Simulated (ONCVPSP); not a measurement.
**An ONCV potential for Ga, from input to tests**

Do these settings give a usable potential? It is generated, then checked for transferability, scattering, ghosts and hardness.

The numbers are computed with ONCVPSP 4.0.1.1 (patched build) (PBEsol, scalar-relativistic, spin-unpolarised reference atom).

## Step 1: The design

The settings as typed:

```
element                 : gallium (Ga, Z = 31)
type                    : optimised norm-conserving Vanderbilt (ONCV)
frozen core             : [Ar]
valence charge          : 13
reference configuration : 3d10 4s2 4p1
partial waves           : 4s: rc 2.10 bohr, ncon 4, nbas 8, qcut 3.9 1/bohr, 2 projectors, debl 3.3 Ha; 4p: rc 2.35 bohr, ncon 4, nbas 7, qcut 3.9 1/bohr, 2 projectors, debl 1.5 Ha; 3d: rc 1.05 bohr, ncon 4, nbas 9, qcut 13.1 1/bohr, 1 projector
local potential         : polynomial inside 0.85 bohr (lpopt 5, dvloc0 0 Ha)
core correction         : Teter function, fcfact 4.5, rcfact 1.75
```

The nodes and maxima of the atom's own shells, from an earlier all-electron run, set the scale for the radii.

All-electron outer shells of the reference configuration (PBEsol, scalar-relativistic, ld1.x):

| shell | level (eV) | outermost node (bohr) | outermost maximum (bohr) |
| --- | --- | --- | --- |
| 3s | -147.78 | 0.27 | 0.56 |
| 3p | -98.68 | 0.24 | 0.56 |
| 3d | -19.16 | – | 0.53 |
| 4s | -8.96 | 0.81 | 1.90 |
| 4p | -2.57 | 0.87 | 2.53 |

## Step 2: Generating the potential

Contents of Ga.dat:

```
# ATOM AND REFERENCE CONFIGURATION
# atsym  z   nc   nv     iexc    psfile
  Ga 31.00    5    3  -116133      upf
#
#   n    l    f
    1    0    2.00
    2    0    2.00
    2    1    6.00
    3    0    2.00
    3    1    6.00
    3    2   10.00
    4    0    2.00
    4    1    1.00
#
# PSEUDOPOTENTIAL AND OPTIMIZATION
# lmax
    2
#
#   l,   rc,      ep,       ncon, nbas, qcut
    0    2.10    0.00    4    8    3.90
    1    2.35    0.00    4    7    3.90
    2    1.05    0.00    4    9   13.10
#
# LOCAL POTENTIAL
# lloc, lpopt,  rc(5),   dvloc0
    4    5    0.85    0.00
#
# VANDERBILT-KLEINMAN-BYLANDER PROJECTORs
# l, nproj, debl
    0    2    3.30
    1    2    1.50
    2    1    1.80
#
# MODEL CORE CHARGE
# icmod, fcfact, rcfact
    3    4.50    1.75
#
# LOG DERIVATIVE ANALYSIS
# epsh1, epsh2, depsh
   -2.00    5.00    0.02
#
# OUTPUT GRID
# rlmax, drl
    6.00    0.01
#
# TEST CONFIGURATIONS
# ncnf
    4
# nvcnf
#   n    l    f
    3
    3    2   10.00
    4    0    2.00
    4    1    0.00
#
    3
    3    2   10.00
    4    0    1.00
    4    1    0.00
#
    3
    3    2   10.00
    4    0    0.00
    4    1    0.00
#
    3
    3    2    9.00
    4    0    2.00
    4    1    2.00
#
```

On the command line:

```console
oncvpsp.x < Ga.dat > Ga.out
```

Output in Ga.out (without the consistency checks and plot data):

```text
ONCVPSP  (Optimized Norm-Conservinng Vanderbilt PSeudopotential)
scalar-relativistic version 4.0.1.1, modified

#   n    l    f        energy (Ha)
    1    0    2.00    -3.7561965E+02
    2    0    2.00    -4.6348649E+01
    2    1    6.00    -4.0359209E+01
    3    0    2.00    -5.4307204E+00
    3    1    6.00    -3.6264969E+00
    3    2   10.00    -7.0419174E-01
    4    0    2.00    -3.2937413E-01
    4    1    1.00    -9.4479440E-02

Reference configufation results
  iterations    32
  all-electron total energy (Ha)   -1.94245904D+03

Begin loop to  construct optimized pseudo wave functions
and semi-local pseudopoentials for all angular momenta

   Wellstate for l =  0  n =  6
     eigenvalue =   2.9706
     asymptotic potential =   3.4706
     half-point radius =  3.3644

Calculating optimized projector #   1

 for l=   0

    Fraction of norm inside rc  0.454394
    Optimizing pswf for qcut=   3.90 a_B^-1,  ecut=   7.61 Ha
    Residual kinetic energy error=  2.42D-04 Ha

    Energy error per electron        Cutoff
         Ha          eV             Ha
         0.01000     0.27211        4.20
         0.00100     0.02721        6.39
         0.00010     0.00272       12.53
         0.00001     0.00027       37.11

Calculating optimized projector #   2

 for l=   0

    Fraction of norm inside rc  0.160011
    Optimizing pswf for qcut=   3.90 a_B^-1,  ecut=   7.61 Ha
    Residual kinetic energy error=  1.35D-02 Ha

    Energy error per electron        Cutoff
         Ha          eV             Ha
         0.01000     0.27211        7.80
         0.00100     0.02721       14.47
         0.00010     0.00272       46.24
         0.00001     0.00027       53.84

   Wellstate for l =  1  n =  6
     eigenvalue =   1.4055
     asymptotic potential =   1.9055
     half-point radius =  5.1470

Calculating optimized projector #   1

 for l=   1

    Fraction of norm inside rc  0.269302
    Optimizing pswf for qcut=   3.89 a_B^-1,  ecut=   7.57 Ha
    Residual kinetic energy error=  5.47D-05 Ha

    Energy error per electron        Cutoff
         Ha          eV             Ha
         0.01000     0.27211        1.37
         0.00100     0.02721        2.93
         0.00010     0.00272        6.91
         0.00001     0.00027       20.82

Calculating optimized projector #   2

 for l=   1

    Fraction of norm inside rc  0.141420
    Optimizing pswf for qcut=   3.89 a_B^-1,  ecut=   7.57 Ha
    Residual kinetic energy error=  6.28D-04 Ha

    Energy error per electron        Cutoff
         Ha          eV             Ha
         0.01000     0.27211        3.06
         0.00100     0.02721        6.90
         0.00010     0.00272       14.02
         0.00001     0.00027       27.99

Calculating optimized projector #   1

 for l=   2

    Fraction of norm inside rc  0.769344
    Optimizing pswf for qcut=  13.11 a_B^-1,  ecut=  85.94 Ha
    Residual kinetic energy error=  1.80D-04 Ha

    Energy error per electron        Cutoff
         Ha          eV             Ha
         0.01000     0.27211       67.67
         0.00100     0.02721       78.19
         0.00010     0.00272      108.61
         0.00001     0.00027      282.00

Construct Vanderbilt / Kleinmman-Bylander projectors

B matrix Hermiticity error, ll=   0
   1   2   -1.7606E-04

  Orthonormal projector coefficients  1.1318E+01  9.9245E-01

B matrix Hermiticity error, ll=   1
   1   2   -4.7116E-05

  Orthonormal projector coefficients  6.0286E+00  3.9940E-01

Model core correction analysis
  based on d2Exc/dn_idn_j

d2excae - all-electron derivatives

   -3.043060D-02   -6.147932D-03   -2.484510D-03
   -6.147153D-03   -3.283828D-02   -2.472083D-02
   -2.484224D-03   -2.471605D-02   -2.958694D-02

d2excps - pseudofunction derivatives with no core correction

   -4.871047D-02   -6.818604D-03   -2.575700D-03
   -6.817787D-03   -3.311978D-02   -2.481498D-02
   -2.575437D-03   -2.481053D-02   -2.958640D-02

rms 2nd derivative error    6.102524E-03

rmatch, rhocmatch    0.5252   52.0152

Teter function model core charge with specified parameters

d2excps - pseudofunction derivatives with core correction

   -2.898520D-02   -6.391395D-03   -2.468061D-03
   -6.390570D-03   -3.302928D-02   -2.478784D-02
   -2.467785D-03   -2.478336D-02   -2.957849D-02

rms 2nd derivative error    5.004235E-04

Pseudoatom total energy  -76.443724

Diagnostic tests using Vanderbilt-Kleinman-Bylander pseudopotentials
  1 or more projectors used as specified by nproj input data

   l    rcore       rmatch      e in        delta e   norm test  slope test

   0   2.1039351   2.1678152  -0.3293741  -0.0000012   1.0000282   1.0000394
   0   2.1039351   2.1678152   2.9706259   0.0000510   1.0001634   1.0001634

   1   2.3571867   2.4287560  -0.0944794   0.0000000   1.0000110   0.9999962
   1   2.3571867   2.4287560   1.4055206   0.0000015   1.0001892   1.0001892

   2   1.0511546   1.0830699  -0.7041917  -0.0000118   0.9999959   1.0000168

 Testing for bound ghosts
   n   l    E NL Schr. Eq   E Basis Diag.   E Cutoff

       0                       -2.909074     58.98  WARNING - GHOST(-)
   1   0       -0.329375       -0.327145     58.98

   2   1       -0.094479       -0.084391     39.70

   3   2       -0.704204       -0.699783    311.95

 Testing for highly-localized positive-energy ghosts
       l    <radius>/rc     E Basis Diag.   E Cutoff

       1        0.303616        2.432105     39.70  WARNING - GHOST(+)

Test configuration 0

   n   l     f        eae           eps        diff
   1   0  2.0000 -375.61965393
   2   0  2.0000  -46.34864928
   2   1  6.0000  -40.35920948
   3   0  2.0000   -5.43072042
   3   1  6.0000   -3.62649692
   3   2 10.0000   -0.70419174   -0.70420358   -1.18D-05
   4   0  2.0000   -0.32937413   -0.32937537   -1.24D-06
   4   1  1.0000   -0.09447944   -0.09447942    2.50D-08

    Total energies and differences
      AE_ref= -1.94245904D+03  AE_tst= -1.94245904D+03  dif=  0.00D+00
      PS_ref= -7.64437240D+01  PS_tst= -7.64437240D+01  dif= -1.14D-13
      PSP excitation error=  1.14D-13

Test configuration 1

   n   l     f        eae           eps        diff
   1   0  2.0000 -375.92733777
   2   0  2.0000  -46.65355864
   2   1  6.0000  -40.66447422
   3   0  2.0000   -5.73608184
   3   1  6.0000   -3.93199529
   3   2 10.0000   -1.00907077   -1.00762439    1.45D-03
   4   0  2.0000   -0.60131681   -0.60149873   -1.82D-04

    Total energies and differences
      AE_ref= -1.94245904D+03  AE_tst= -1.94225032D+03  dif=  2.09D-01
      PS_ref= -7.64437240D+01  PS_tst= -7.62349149D+01  dif=  2.09D-01
      PSP excitation error= -8.16D-05

Test configuration 2

   n   l     f        eae           eps        diff
   1   0  2.0000 -376.37605627
   2   0  2.0000  -47.09223196
   2   1  6.0000  -41.10399110
   3   0  2.0000   -6.17882276
   3   1  6.0000   -4.37474556
   3   2 10.0000   -1.44746884   -1.44346816    4.00D-03
   4   0  1.0000   -0.95668758   -0.95716944   -4.82D-04

    Total energies and differences
      AE_ref= -1.94245904D+03  AE_tst= -1.94147356D+03  dif=  9.85D-01
      PS_ref= -7.64437240D+01  PS_tst= -7.54577015D+01  dif=  9.86D-01
      PSP excitation error= -5.41D-04

Test configuration 3

psatom: WARNING lschvkbb convergence error n,l,iter=   2   1   4
ea(ii),et,emin,emax -1.028523E-01 -1.131375E-01 -1.131375E-01 -1.131375E-01
run_config: WARNING for fully non-local PS atom, stg. 1
 WARNING no output for configuration 4

Test configuration 4

   n   l     f        eae           eps        diff
   1   0  2.0000 -376.00189448
   2   0  2.0000  -46.76644999
   2   1  6.0000  -40.77367014
   3   0  2.0000   -5.79189883
   3   1  6.0000   -3.97985684
   3   2  9.0000   -1.03138358   -1.05431660   -2.29D-02
   4   0  2.0000   -0.41755712   -0.41702047    5.37D-04
   4   1  2.0000   -0.14290793   -0.14191527    9.93D-04

    Total energies and differences
      AE_ref= -1.94245904D+03  AE_tst= -1.94171226D+03  dif=  7.47D-01
      PS_ref= -7.64437240D+01  PS_tst= -7.56860381D+01  dif=  7.58D-01
      PSP excitation error= -1.09D-02
```

Run time: 3.3 s. Hardware: 1 thread of Intel Xeon Platinum 8488C, shared host.

Partial waves on a coarse radial grid (AE all-electron, PS pseudo):

| r (bohr) | 4p AE | 4p PS |
| --- | --- | --- |
| 0.118 | 0.1234 | 0.0029 |
| 0.235 | -0.0014 | 0.0115 |
| 0.353 | -0.1496 | 0.0261 |
| 0.470 | -0.2077 | 0.0465 |
| 0.588 | -0.1871 | 0.0729 |
| 0.705 | -0.1214 | 0.1043 |
| 0.822 | -0.0361 | 0.1402 |
| 0.940 | 0.0543 | 0.1800 |
| 1.058 | 0.1409 | 0.2226 |
| 1.175 | 0.2191 | 0.2665 |
| 1.292 | 0.2882 | 0.3113 |
| 1.410 | 0.3483 | 0.3560 |
| 1.528 | 0.3993 | 0.3990 |
| 1.645 | 0.4414 | 0.4383 |
| 1.763 | 0.4762 | 0.4731 |
| 1.880 | 0.5039 | 0.5019 |
| 1.998 | 0.5256 | 0.5247 |
| 2.115 | 0.5417 | 0.5415 |
| 2.232 | 0.5530 | 0.5529 |
| 2.350 | 0.5601 | 0.5601 |
| 2.468 | 0.5636 | 0.5636 |
| 2.585 | 0.5638 | 0.5638 |
| 2.702 | 0.5613 | 0.5613 |
| 2.820 | 0.5564 | 0.5564 |
| 2.938 | 0.5495 | 0.5495 |
| 3.055 | 0.5409 | 0.5409 |

Densities times 4π (e/bohr³); a dash where the program caps the true core:

| r (bohr) | pseudo valence | true core | model core |
| --- | --- | --- | --- |
| 0.118 | 1.591 | – | 222.1 |
| 0.353 | 42.84 | 96.68 | 145.8 |
| 0.588 | 44.02 | 41.17 | 60.55 |
| 0.822 | 14.26 | 12.4 | 14.53 |
| 1.058 | 5.115 | 2.951 | 1.513 |
| 1.292 | 2.275 | 0.6731 | 0.0209 |
| 1.528 | 1.186 | 0.1507 | 0.004939 |
| 1.763 | 0.7149 | 0.03433 | 0.0002898 |
| 1.998 | 0.464 | 0.00795 | 0.0002219 |
| 2.232 | 0.3128 | 0.001882 | 1.552e-05 |
| 2.468 | 0.2145 | 0.0004468 | 2.311e-05 |
| 2.702 | 0.1491 | 0.0001087 | 1.461e-06 |
| 2.938 | 0.1041 | 2.642e-05 | 0 |

## Step 3: Transferability, from the output's test configurations

1 test gave no usable energy difference (3d10 4s0 4p0).

The tests as a table, with energies relative to 3d10 4s2 4p1.

| valence configuration | charge | ΔE all-electron (eV) | error AE − PS (meV) |
| --- | --- | --- | --- |
| 3d10 4s2 4p0 | +1 | 5.680 | -2.2 |
| 3d10 4s1 4p0 | +2 | 26.816 | -15 |
| 3d9 4s2 4p2 | 0 | 20.321 | -297 |

## Step 4: Does it scatter like the atom?

Taken from the files of the generation run. The phase is arctan(r·R′/R) of the radial function R, unwrapped, with energies in Ha. A pole is an energy at which the radial function vanishes at the test radius. The pseudo phase is shifted by a multiple of π to meet the all-electron one at the reference energy. Levels narrower than the energy grid can be missing from the poles. The last column is the largest difference on the grid between −0.5 and +0.5 Ha.

| channel | radius (bohr) | reference (Ha) | poles AE | poles PS | window around the reference with phases within 0.05 rad (Ha) | largest difference near zero (rad) |
| --- | --- | --- | --- | --- | --- | --- |
| s | 2.13 | -0.33 | 0.96 | 0.96 | the whole range | 0.000 |
| p | 2.39 | -0.09 | 1.08 | 1.08, 2.45 | below 2.2 | 0.000 |
| d | 1.06 | -0.70 | 0.70 | 0.75 | below 2.7 | 0.006 |

Phases (rad) along the scan:

| E (Ha) | d AE | d PS | s AE | s PS |
| --- | --- | --- | --- | --- |
| -1.98 | 0.084 | 0.103 | 1.159 | 1.159 |
| -1.62 | -0.331 | -0.318 | 1.054 | 1.054 |
| -1.26 | -0.728 | -0.723 | 0.849 | 0.849 |
| -0.90 | -1.023 | -1.022 | 0.356 | 0.356 |
| -0.54 | -1.223 | -1.223 | -0.559 | -0.559 |
| -0.18 | -1.361 | -1.359 | -1.120 | -1.120 |
| 0.18 | -1.462 | -1.458 | -1.354 | -1.354 |
| 0.54 | -1.541 | -1.533 | -1.477 | -1.477 |
| 0.90 | -1.606 | -1.595 | -1.558 | -1.559 |
| 1.26 | -1.662 | -1.646 | -1.623 | -1.624 |
| 1.62 | -1.714 | -1.693 | -1.686 | -1.687 |
| 1.98 | -1.764 | -1.736 | -1.758 | -1.758 |
| 2.34 | -1.814 | -1.777 | -1.859 | -1.860 |
| 2.70 | -1.867 | -1.819 | -2.040 | -2.040 |
| 3.06 | -1.926 | -1.862 | -2.479 | -2.479 |
| 3.42 | -1.992 | -1.907 | -3.479 | -3.482 |
| 3.78 | -2.071 | -1.958 | -4.127 | -4.131 |
| 4.14 | -2.167 | -2.014 | -4.365 | -4.370 |
| 4.50 | -2.290 | -2.080 | -4.479 | -4.484 |
| 4.86 | -2.448 | -2.157 | -4.546 | -4.552 |

## Step 5: Plane-wave cutoff and ghosts

Read off the output, the cutoffs (Ha) at which the residual kinetic energy of the hardest occupied pseudo-wave falls to 1 and 0.1 mHa per electron: 78 Ha and 109 Ha.

The program's own ghost test: GHOST(-) flagged for s at -79.2 eV; GHOST(+) flagged for p at 66.2 eV.

Cutoff (Ha) at which the first wave of each channel reaches a given error (Ha per electron):

| error | s | p | d |
| --- | --- | --- | --- |
| 1.0e-02 | 4.2 | 1.4 | 67.7 |
| 3.2e-03 | 5.3 | 1.8 | 73.5 |
| 1.0e-03 | 6.4 | 2.9 | 78.2 |
| 3.2e-04 | 7.5 | 5.5 | 83.0 |
| 1.0e-04 | 12.5 | 6.9 | 108.6 |
| 3.2e-05 | 31.8 | 9.9 | 247.3 |
| 1.0e-05 | 37.1 | 20.8 | 282.0 |

## Step 6: Outcome

```
                                                quantity                                        value
  cutoffs for 1 and 0.1 mHa per electron, occupied waves                             78 Ha and 109 Ha
                                            bound ghosts                               s at -79.16 eV
                                          GHOST(+) flags                                   p at 66 eV
                            largest test error (AE − PS)  -297 meV, for 3d9 4s2 4p2 (1 test unsolved)
largest phase difference near zero energy, channels read                                    0.006 rad
 rms error of d²Exc/dn², without and with the model core                            6.10 and 0.50 mHa
```

In words: A bound ghost (s) makes it unfit for use: electrons can fall into a state that the atom doesn't have. The worst unpolarised test, 3d9 4s2 4p2, is off by 297 meV on 20.3 eV; by total energies transferability rates as poor. Of the tests 1 gave no usable energy difference, which is a warning in itself. The potential is very hard: the looser tolerance needs 78 Ha. At the looser tolerance the 3d wave is the slowest; 4s needs 6 Ha. Near zero energy the phases of the channels with partial waves agree within 0.006 rad. The pseudo curves have a pole with no partner nearby in the atom's: p at 2.45 Ha. At positive energy that is a spurious or a displaced resonance. The program also flags highly localised states, GHOST(+) (p). All of this concerns the isolated atom, not yet a solid.
